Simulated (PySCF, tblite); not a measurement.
# C6H6NSe radical: geometry, infrared bands and EPR parameters

Wanted: the infrared bands and EPR parameters of C6H6NSe radical (`C=[C]c1[se]ccc1N`), by calculation.

Programs: tblite 0.8.0 and PySCF 2.14.0, with density-fitted response routines of our own. Each step states its level of theory. These are calculated values for one molecule in the gas phase, unless marked as measured. Atoms are numbered from 0 throughout.

## 1. Starting geometry

14 atoms, charge 0, multiplicity 2; geometry from: force field or distance geometry start.

Bonds of the start (Å): C0–C1 1.33, C1–C2 1.47, C2–Se3 2.00, Se3–C4 2.00, C4–C5 1.36, C5–C6 1.34, C6–N7 1.47, C6–C2 1.37, C0–H8 1.08, C0–H9 1.09, C4–H10 1.11, C5–H11 1.13, N7–H12 1.03, N7–H13 1.03.

## 2. Optimising the geometry with GFN2-xTB

The job: settings as JSON, then the geometry in Å.

```
{"job": {"kind": "relax", "xc": "GFN2-xTB", "basis": "xTB"}, "charge": 0, "multiplicity": 2}
C      2.660700    -0.503000     0.126300
C      1.765000    -0.000200     0.972500
C      0.356300    -0.328200     0.713700
Se    -0.670700    -1.920400     1.347700
C     -2.236000    -1.144700     0.369900
C     -1.791200     0.012900    -0.199600
C     -0.524800     0.418200    -0.032100
N     -0.036000     1.673100    -0.631300
H      3.722700    -0.342300     0.216000
H      2.297400    -1.102900    -0.707000
H     -3.261200    -1.554700     0.275200
H     -2.517400     0.621800    -0.807900
H      0.610900     1.610200    -1.431900
H     -0.376400     2.559800    -0.233700
```

On the command line:

```sh
> OMP_NUM_THREADS=1 python probes_run.py task.json out
```

This one command runs all jobs of the session in turn.

**Question.** This job is followed by: GFN2-xTB harmonic vibrations, gas phase; UKS B3LYP, def2-TZVP-core on Se, pcH-1 on C H N, non-relativistic, mean-field spin-orbit, GIAO. What will the session give for the following? strongest single infrared mode (GFN2-xTB); zero-point energy (GFN2-xTB); g(iso) (B3LYP); ⟨S²⟩; largest a(iso) (averaged by class); surface potential, least and greatest.

As calculated:

| quantity | value |
| --- | --- |
| strongest single infrared mode (GFN2-xTB) | 1514 cm⁻¹, 222 km/mol |
| zero-point energy (GFN2-xTB) | 61.0 kcal/mol |
| g(iso) (B3LYP) | 2.00525 |
| ⟨S²⟩ | 0.778 (exact 0.75) |
| largest a(iso) (averaged by class) | 1H on H8, H9, 86.2 MHz |
| surface potential, least and greatest | -1.10 V and 1.79 V |

**Reading.** Over 83 steps the energy fell by 2.092 eV; of the close pairs, C1–C2 changed most, 1.469 to 1.324 Å. All 36 modes are real, so the xTB geometry is a minimum. The strongest single mode, at 1514 cm⁻¹, has its largest shares on C6, N7, H13 and C5 (the list is cut at 4 atoms). Unscaled tight-binding wavenumbers are off by several per cent, some by more. Its intensities can rank the bands wrongly. The largest spin populations lie on C1 (0.46 e), C4 (0.42 e), C6 (0.36 e). The isotropic g lies 2.9 ppt above the free-electron value. The hyperfine terms hold no scalar relativity, which the heavier nuclei need.

Wall times with 14 atoms in the input: PySCF, 3.3 min, on one thread of Arm Neoverse V2. Time covers all that its run computed. The hosts were shared with other jobs, which can slow a run.
